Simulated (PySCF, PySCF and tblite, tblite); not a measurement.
# C₃H₁₀BNO: a path driven as rotation about a bond, and NMR exchange

Aim: the barrier and rate of rotation about a bond in C₃H₁₀BNO (`CNB(C)OC`), and what it does to NMR lines.

Programs: PySCF 2.14.0 with density-fitted response routines of our own, and tblite 0.8.0. All values are computed, except where a source is named. Atoms count from 0 throughout.

## (1) The molecule as given

16 atoms, charge 0, multiplicity 1; geometry from: force field or distance geometry start.

Bonds of the start (Å): B2–C3 1.60, B2–O4 1.47, C0–H6 1.12, C0–H7 1.10, C0–H8 1.11, C0–N1 1.45, C3–H10 1.10, C3–H11 1.11, C3–H12 1.10, C5–H13 1.12, C5–H14 1.10, C5–H15 1.13, N1–B2 1.52, N1–H9 1.06, O4–C5 1.40.

## (2) GFN2-xTB relaxation, start minimum

What the job is given:

```
{"job": {"xc": "GFN2-xTB", "basis": "xTB", "kind": "relax"}, "charge": 0, "multiplicity": 1}
C     -1.825100    -1.109800     0.572100
N     -0.795200    -0.169000     0.985500
B     -0.054400     0.391700    -0.223100
C     -0.120000     1.963600    -0.527900
O      0.627900    -0.506100    -1.160900
C      1.962700    -0.649700    -0.759800
H     -2.585600    -0.588200    -0.067400
H     -1.394600    -1.968100     0.026900
H     -2.354100    -1.499000     1.471800
H     -0.093000    -0.706000     1.564100
H     -0.604100     2.127400    -1.505100
H     -0.709600     2.465600     0.272500
H      0.905200     2.370200    -0.525700
H      2.516100     0.322600    -0.778100
H      2.478500    -1.314700    -1.470500
H      2.037700    -1.121600     0.261100
```

Command:

```console
OMP_NUM_THREADS=1 python ens_run.py task.json out
```

This one command runs the whole study; its stages follow in the order run.

The log of the run:

```text
step      E/eV     max force
  0    -537.04487    1.926
  1    -537.20748    1.282
  2    -537.29440    0.652
  3    -537.31482    0.363
  4    -537.32735    0.266
  5    -537.33667    0.321
  6    -537.35321    0.353
  7    -537.36226    0.253
  8    -537.36963    0.243
  9    -537.37693    0.213
 10    -537.38705    0.270
 11    -537.39948    0.302
 12    -537.41445    0.336
 13    -537.43207    0.320
 14    -537.45249    0.445
 15    -537.47342    0.500
 16    -537.49630    0.354
 17    -537.50885    0.305
 18    -537.51793    0.258
 19    -537.53168    0.360
 20    -537.55655    0.581
 21    -537.59384    0.739
 22    -537.65057    0.681
 23    -537.72457    0.718
 24    -537.78856    0.962
 25    -537.84411    1.196
 26    -537.93738    0.720
 27    -538.07254    0.631
 28    -538.14516    0.971
 29    -538.21441    0.852
 30    -538.30181    0.721
 31    -538.37821    0.578
 32    -538.42144    0.506
 33    -538.43374    0.720
 34    -538.46714    0.476
 35    -538.49349    0.456
 36    -538.53578    0.471
 37    -538.56069    0.418
 38    -538.57972    0.341
 39    -538.59190    0.227
 40    -538.60310    0.284
 41    -538.60987    0.221
 42    -538.61418    0.160
 43    -538.61846    0.150
 44    -538.62354    0.188
 45    -538.63178    0.248
 46    -538.64063    0.238
 47    -538.64934    0.256
 48    -538.65701    0.233
 49    -538.66440    0.254
 50    -538.67075    0.229
 51    -538.67790    0.241
 52    -538.68864    0.264
 53    -538.70264    0.305
 54    -538.71507    0.275
 55    -538.72469    0.184
 56    -538.73000    0.207
 57    -538.73404    0.140
 58    -538.73820    0.121
 59    -538.74257    0.127
 60    -538.74436    0.103
 61    -538.74565    0.078
 62    -538.74667    0.070
 63    -538.74782    0.062
 64    -538.74869    0.061
 65    -538.74922    0.044
 66    -538.74951    0.034
 67    -538.74973    0.032
 68    -538.74992    0.031
 69    -538.75009    0.032
 70    -538.75023    0.027
 71    -538.75038    0.029
 72    -538.75056    0.035
 73    -538.75080    0.034
 74    -538.75104    0.040
 75    -538.75127    0.044
 76    -538.75149    0.040
 77    -538.75172    0.043
 78    -538.75198    0.047
 79    -538.75226    0.057
 80    -538.75259    0.062
 81    -538.75302    0.061
 82    -538.75358    0.059
 83    -538.75420    0.067
 84    -538.75478    0.064
 85    -538.75535    0.062
 86    -538.75591    0.056
 87    -538.75643    0.061
 88    -538.75692    0.051
 89    -538.75727    0.051
 90    -538.75758    0.035
 91    -538.75783    0.038
 92    -538.75813    0.041
 93    -538.75836    0.039
 94    -538.75877    0.044
 95    -538.75924    0.048
 96    -538.75982    0.042
 97    -538.76032    0.049
 98    -538.76071    0.042
 99    -538.76090    0.047
100    -538.76112    0.032
101    -538.76122    0.016
102    -538.76127    0.012
103    -538.76129    0.012
104    -538.76132    0.015
105    -538.76133    0.009
106    -538.76135    0.008
107    -538.76136    0.010
108    -538.76138    0.013
109    -538.76139    0.012
110    -538.76140    0.009
111    -538.76142    0.011
112    -538.76144    0.012
113    -538.76146    0.017
114    -538.76149    0.017
115    -538.76153    0.019
116    -538.76159    0.021
117    -538.76168    0.023
118    -538.76180    0.033
119    -538.76194    0.037
120    -538.76206    0.026
121    -538.76217    0.021
122    -538.76224    0.018
123    -538.76227    0.012
124    -538.76229    0.011
125    -538.76230    0.007
126    -538.76231    0.005
127    -538.76231    0.005
128    -538.76232    0.006
129    -538.76232    0.005
130    -538.76232    0.004
131    -538.76233    0.005
132    -538.76233    0.005
133    -538.76234    0.007
134    -538.76235    0.005
135    -538.76235    0.006
136    -538.76236    0.007
137    -538.76237    0.006
138    -538.76238    0.005
139    -538.76238    0.005
140    -538.76239    0.004
141    -538.76239    0.003
```

The energy fell by 1.718 eV, and the atoms moved 0.85 Å (root mean square).

## (3) Relaxed scan, rotation

What the job is given:

```
{"job": {"xc": "GFN2-xTB", "basis": "xTB", "coordinate": [["t", [3, 2, 1, 0], 0.25], ["t", [3, 2, 1, 9], 0.25], ["t", [4, 2, 1, 0], 0.25], ["t", [4, 2, 1, 9], 0.25]], "kind": "drive"}, "charge": 0, "multiplicity": 1}
C     -1.864620    -0.847653     0.517899
N     -0.469006    -0.693223     0.183646
B      0.188898     0.453522    -0.289558
C     -0.582149     1.827282    -0.533528
O      1.525582     0.457979    -0.566602
C      2.361958    -0.655856    -0.411598
H     -2.381595     0.091842     0.345359
H     -2.332427    -1.622151    -0.098367
H     -1.987851    -1.126456     1.569382
H      0.051349    -1.545737     0.327488
H     -1.381138     1.717203    -1.263195
H     -1.031692     2.204055     0.382372
H      0.098505     2.587766    -0.902833
H      3.368502    -0.354334    -0.707118
H      2.041480    -1.488824    -1.047400
H      2.386607    -0.996472     0.629647
```

The log of the run:

```text
point  coordinate     E/eV
  0     14.300     -538.72300
  1     28.700     -538.61245
  2     43.300     -538.44969
  3     58.800     -538.28210
  4     74.300     -538.17159
  5     90.000     -538.12778
  6    105.600     -538.16296
  7    121.200     -538.27936
  8    136.200     -538.42116
  9    150.900     -538.53931
 10    165.400     -538.61001
 11    179.900     -538.62596
```

The highest point is number 5, 13.7 kcal/mol above the first.

## (4) Nudged elastic band, leg 1

The job, as its differences from that of step 3:

```diff
@@ -1,2 +1,2 @@
-{"job": {"xc": "GFN2-xTB", "basis": "xTB", "coordinate": [["t", [3, 2, 1, 0], 0.25], ["t", [3, 2, 1, 9], 0.25], ["t", [4, 2, 1, 0], 0.25], ["t", [4, 2, 1, 9], 0.25]], "kind": "drive"}, "charge": 0, "multiplicity": 1}
+{"job": {"xc": "GFN2-xTB", "basis": "xTB", "kind": "neb"}, "charge": 0, "multiplicity": 1}
 C     -1.864620    -0.847653     0.517899
```

The log of the run:

```text
image   E - E0 / eV
  0       0.0000
  1       0.0822
  2       0.2905
  3       0.6328
  4       0.4751
  5       0.2105
  6       0.1328
```

The highest point is number 3, 14.6 kcal/mol above the first.

## (5) Saddle search, leg 1

What the job is given:

```
{"job": {"xc": "GFN2-xTB", "basis": "xTB", "kind": "saddle"}, "charge": 0, "multiplicity": 1}
C     -1.645146    -1.131186     0.151146
N     -0.409321    -0.627282     0.725325
B      0.226037     0.555435     0.088703
C     -0.462196     1.996237     0.044751
O      1.422010     0.441252    -0.488145
C      2.155044    -0.760291    -0.560604
H     -1.491847    -1.293679    -0.915265
H     -1.895148    -2.087824     0.614399
H     -2.501599    -0.452032     0.273063
H     -0.527776    -0.505295     1.723624
H     -1.350188     1.977017    -0.583990
H     -0.784257     2.320361     1.032023
H      0.209793     2.748551    -0.355859
H      2.438297    -0.927609    -1.601635
H      1.557982    -1.596385    -0.192021
H      3.058313    -0.657269     0.044487
```

The log of the run:

```text
step      E/eV     max force
  0    -538.12954   0.0107
  1    -538.13080   0.1213
  2    -538.13032   0.0417
  3    -538.12990   0.0097
  4    -538.13042   0.0108
  5    -538.13085   0.0205
  6    -538.13122   0.0105
  7    -538.13152   0.0236
  8    -538.13162   0.0330
  9    -538.13160   0.0356
 10    -538.13167   0.0159
 11    -538.13169   0.0022
lowest wavenumbers (cm-1): -148.0 63.6 130.3 165.8 179.9 196.6
```

Point group C1; 1 imaginary mode, 148i cm⁻¹, carried by C0, N1, H9, H6. Steps downhill from it reached both ends.

## (6) Saddle search, other pyramid

What the job is given:

```
{"job": {"xc": "GFN2-xTB", "basis": "xTB", "kind": "saddle"}, "charge": 0, "multiplicity": 1}
C      0.234927    -1.222452     1.878078
N     -0.416487    -0.637159     0.718237
B      0.225952     0.549038     0.093638
C     -0.463641     1.989484     0.058950
O      1.425562     0.440558    -0.475305
C      2.165964    -0.756538    -0.546571
H      0.385872    -0.441120     2.622397
H     -0.411286    -1.989994     2.307921
H      1.212403    -1.675677     1.656570
H     -0.611390    -1.364674     0.041047
H     -1.380189     1.964626    -0.527151
H     -0.739159     2.325093     1.056621
H      0.190441     2.736435    -0.379421
H      2.343121    -0.992560    -1.597939
H      1.622554    -1.572397    -0.066364
H      3.124966    -0.601321    -0.048006
```

The log of the run:

```text
step      E/eV     max force
  0    -537.88164   0.5118
  1    -537.95874   0.3028
  2    -537.99234   0.3571
  3    -538.02474   0.1546
  4    -538.03016   0.3353
  5    -538.03315   0.1507
  6    -538.03930   0.1024
  7    -538.04111   0.1773
  8    -538.04111   0.0805
  9    -538.04252   0.0874
 10    -538.04319   0.0946
 11    -538.04349   0.0710
 12    -538.04366   0.0955
 13    -538.04433   0.0240
 14    -538.04356   0.1711
 15    -538.04472   0.0223
 16    -538.04494   0.0228
 17    -538.04496   0.0037
lowest wavenumbers (cm-1): -196.8 85.3 120.6 151.7 179.4 196.7
```

Point group C1; 1 imaginary mode, 197i cm⁻¹, carried by H9, C0, H6, N1. Steps downhill from it reached both ends.

## (7) DFT refinement, start: PBE0-D3(BJ)/def2-SVP

What the job is given:

```
{"job": {"xc": "PBE0", "basis": "def2-SVP", "kind": "refine"}, "charge": 0, "multiplicity": 1}
C     -1.864620    -0.847653     0.517899
N     -0.469006    -0.693223     0.183646
B      0.188898     0.453522    -0.289558
C     -0.582149     1.827282    -0.533528
O      1.525582     0.457979    -0.566602
C      2.361958    -0.655856    -0.411598
H     -2.381595     0.091842     0.345359
H     -2.332427    -1.622151    -0.098367
H     -1.987851    -1.126456     1.569382
H      0.051349    -1.545737     0.327488
H     -1.381138     1.717203    -1.263195
H     -1.031692     2.204055     0.382372
H      0.098505     2.587766    -0.902833
H      3.368502    -0.354334    -0.707118
H      2.041480    -1.488824    -1.047400
H      2.386607    -0.996472     0.629647
```

The log of the run:

```text
step      E/eV     max force
  0     -7475.83244   0.7528
  1     -7475.87399   0.1948
  2     -7475.87542   0.0215
  3     -7475.87544   0.0062
```

It took 25 s on 1 thread of AMD EPYC 9R45, shared host; peak memory 0.59 GiB.

Gain 0.043 eV; displacement 0.03 Å root mean square.

DFT refinement, saddle of leg 1: PBE0-D3(BJ)/def2-SVP:

What the job is given:

```
{"job": {"xc": "PBE0", "basis": "def2-SVP", "kind": "refine"}, "charge": 0, "multiplicity": 1}
C     -1.649441    -1.125621     0.123788
N     -0.416487    -0.637159     0.718237
B      0.225952     0.549038     0.093638
C     -0.463641     1.989484     0.058950
O      1.425562     0.440558    -0.475305
C      2.165964    -0.756538    -0.546571
H     -1.475441    -1.306977    -0.936452
H     -1.930053    -2.069369     0.595035
H     -2.493942    -0.426873     0.216015
H     -0.550208    -0.516418     1.714927
H     -1.380189     1.964626    -0.527151
H     -0.739159     2.325093     1.056621
H      0.190441     2.736435    -0.379421
H      2.343121    -0.992560    -1.597939
H      1.622554    -1.572397    -0.066364
H      3.124966    -0.601321    -0.048006
```

The log of the run:

```text
step      E/eV     max force
  0     -7475.08128   1.4055
  1     -7475.12999   0.3039
  2     -7475.13303   0.0480
  3     -7475.13317   0.0202
  4     -7475.13319   0.0075
```

Run time: 33 s. Hardware: 1 thread of AMD EPYC 9R45, shared host; peak memory 0.62 GiB.

Relaxing gained 0.052 eV and moved the atoms by 0.05 Å on average (rms).

## (8) DFT refinement: PBE0-D3(BJ)/def2-SVP

What the job is given:

```
{"job": {"xc": "PBE0", "basis": "def2-SVP", "kind": "refine"}, "charge": 0, "multiplicity": 1}
C      0.192132    -1.188777     1.969982
N     -0.408977    -0.615087     0.781362
B      0.254525     0.506571     0.084548
C     -0.467723     1.923032     0.050302
O      1.438649     0.428676    -0.538942
C      2.237083    -0.721742    -0.664680
H      0.497059    -0.375065     2.626729
H     -0.551072    -1.793145     2.494914
H      1.074149    -1.821321     1.780447
H     -0.755321    -1.340706     0.168102
H     -1.447592     1.843595    -0.413254
H     -0.634609     2.290888     1.059461
H      0.108145     2.665689    -0.492795
H      2.781217    -0.650475    -1.608544
H      1.636373    -1.635287    -0.662963
H      2.955572    -0.765504     0.158031
```

The log of the run:

```text
step      E/eV     max force
  0     -7474.96776   1.3085
  1     -7475.02263   0.4030
  2     -7475.03115   0.0959
  3     -7475.03088   0.1003
  4     -7475.02994   0.0868
  5     -7475.03133   0.0528
  6     -7475.03009   0.1877
  7     -7475.03155   0.0270
  8     -7475.03102   0.1076
  9     -7475.03168   0.0149
```

Wall time 73 s (1 thread of AMD EPYC 9R45, shared host); peak memory 0.62 GiB.

The energy fell by 0.064 eV, and the atoms moved 0.09 Å (root mean square).

**DFT refinement, end: PBE0-D3(BJ)/def2-SVP**

What the job is given:

```
{"job": {"xc": "PBE0", "basis": "def2-SVP", "kind": "refine"}, "charge": 0, "multiplicity": 1}
C     -1.242065    -1.567951     0.062616
N     -1.050027    -0.140904     0.206167
B      0.029716     0.732291    -0.030347
C     -0.222964     2.283050     0.277843
O      1.274386     0.445353    -0.486291
C      1.828149    -0.794239    -0.829585
H     -0.377353    -2.029272    -0.401933
H     -1.403045    -2.039369     1.038954
H     -2.117457    -1.774404    -0.561972
H     -1.883764     0.294391     0.571736
H     -1.066858     2.671148    -0.288054
H     -0.443196     2.446617     1.330515
H      0.646472     2.882312     0.027692
H      1.317034    -1.237294    -1.690780
H      1.798986    -1.496369     0.009842
H      2.872540    -0.617452    -1.099663
```

The log of the run:

```text
step      E/eV     max force
  0     -7475.65650   1.0419
  1     -7475.70334   0.0637
  2     -7475.69881   0.4088
  3     -7475.70301   0.0890
  4     -7475.70429   0.0310
  5     -7475.70442   0.0556
  6     -7475.70485   0.1405
  7     -7475.70535   0.1269
  8     -7475.70494   0.1472
  9     -7475.70700   0.1603
 10     -7475.70772   0.0396
 11     -7475.70879   0.0785
 12     -7475.70843   0.3189
 13     -7475.71047   0.0745
 14     -7475.71138   0.0543
 15     -7475.71236   0.2441
 16     -7475.71382   0.0480
 17     -7475.71494   0.0742
 18     -7475.71575   0.2476
 19     -7475.71713   0.0561
 20     -7475.71819   0.0629
 21     -7475.71692   0.2898
 22     -7475.71929   0.0543
 23     -7475.72031   0.1254
 24     -7475.72026   0.2195
```

Wall time 3.2 min (1 thread of AMD EPYC 9R45, shared host); peak memory 0.62 GiB.

**What went wrong.** The run ended before it met its thresholds. Numbers from the part that failed are no properties of the molecule.

## (9) Shieldings, start: PBE0/pcSseg-1

What the job is given:

```
{"job": {"kind": "nmr", "xc": "PBE0", "basis": "pcSseg-1", "pop": false}, "charge": 0, "multiplicity": 1}
C     -1.864620    -0.847653     0.517899
N     -0.469006    -0.693223     0.183646
B      0.188898     0.453522    -0.289558
C     -0.582149     1.827282    -0.533528
O      1.525582     0.457979    -0.566602
C      2.361958    -0.655856    -0.411598
H     -2.381595     0.091842     0.345359
H     -2.332427    -1.622151    -0.098367
H     -1.987851    -1.126456     1.569382
H      0.051349    -1.545737     0.327488
H     -1.381138     1.717203    -1.263195
H     -1.031692     2.204055     0.382372
H      0.098505     2.587766    -0.902833
H      3.368502    -0.354334    -0.707118
H      2.041480    -1.488824    -1.047400
H      2.386607    -0.996472     0.629647
```

The log of the run:

```text
coarse grid: 12696 points
cycle   1  E = -274.7551687690  dE =  5.651e-01  |g| = 6.715e-01  |ddm| = 3.243e+00
cycle   2  E = -274.6808470671  dE =  7.432e-02  |g| = 9.319e-01  |ddm| = 1.280e+00
cycle   3  E = -274.8476638445  dE = -1.668e-01  |g| = 1.151e-01  |ddm| = 7.952e-01
cycle   4  E = -274.8499434165  dE = -2.280e-03  |g| = 3.806e-02  |ddm| = 8.879e-02
cycle   5  E = -274.8502321026  dE = -2.887e-04  |g| = 1.031e-02  |ddm| = 2.884e-02
cycle   6  E = -274.8502525211  dE = -2.042e-05  |g| = 3.269e-03  |ddm| = 8.200e-03
cycle   7  E = -274.8502547724  dE = -2.251e-06  |g| = 3.669e-04  |ddm| = 2.110e-03
final grid: 120752 points
cycle   8  E = -274.8917385626  dE = -4.257e-05  |g| = 1.112e-02  |ddm| = 2.728e-02
cycle   9  E = -274.8917176204  dE =  2.094e-05  |g| = 1.547e-02  |ddm| = 1.563e-02
cycle  10  E = -274.8917640243  dE = -4.640e-05  |g| = 1.891e-03  |ddm| = 9.330e-03
cycle  11  E = -274.8917647820  dE = -7.577e-07  |g| = 1.276e-04  |ddm| = 1.434e-03
cycle  12  E = -274.8917647852  dE = -3.206e-09  |g| = 5.318e-05  |ddm| = 1.635e-04
cycle  13  E = -274.8917647859  dE = -6.696e-10  |g| = 1.457e-05  |ddm| = 5.763e-05
converged SCF energy = -274.8917647859

GIAO shielding tensors (ppm)
atom      isotropic    diamagn.    paramagn.     s11        s22        s33       span
  0 C      154.175     243.401     -89.226    131.839    145.442    185.244     53.405
  1 N      187.896     324.823    -136.926    120.197    218.701    224.791    104.594
  2 B       71.193     196.197    -125.004     50.369     69.575     93.635     43.267
  3 C      188.280     253.766     -65.486    184.569    185.800    194.472      9.903
  4 O      246.676     393.983    -147.306    134.110    255.420    350.499    216.390
  5 C      135.067     244.988    -109.921    107.907    113.740    183.555     75.648
  6 H       28.795      30.334      -1.539     24.250     29.662     32.473      8.223
  7 H       28.836      28.386       0.449     23.812     26.814     35.881     12.069
  8 H       28.834      28.622       0.212     23.807     26.813     35.882     12.075
  9 H       29.427      35.786      -6.359     20.953     30.800     36.528     15.575
 10 H       31.566      31.598      -0.032     27.357     29.860     37.481     10.124
 11 H       31.568      31.873      -0.305     27.375     29.831     37.498     10.123
 12 H       31.603      31.219       0.384     27.047     29.833     37.930     10.884
 13 H       27.717      27.956      -0.239     23.345     26.010     33.796     10.451
 14 H       28.188      30.255      -2.067     24.561     26.082     33.922      9.361
 15 H       28.189      30.498      -2.310     24.559     26.088     33.920      9.361
```

Run time: 11 s. Hardware: 1 thread of AMD EPYC 9R45, shared host; peak memory 0.84 GiB.

This run: HOMO -6.99 eV, LUMO 1.34 eV; dipole 2.48 D.

(Continued in part 2 of 3.)
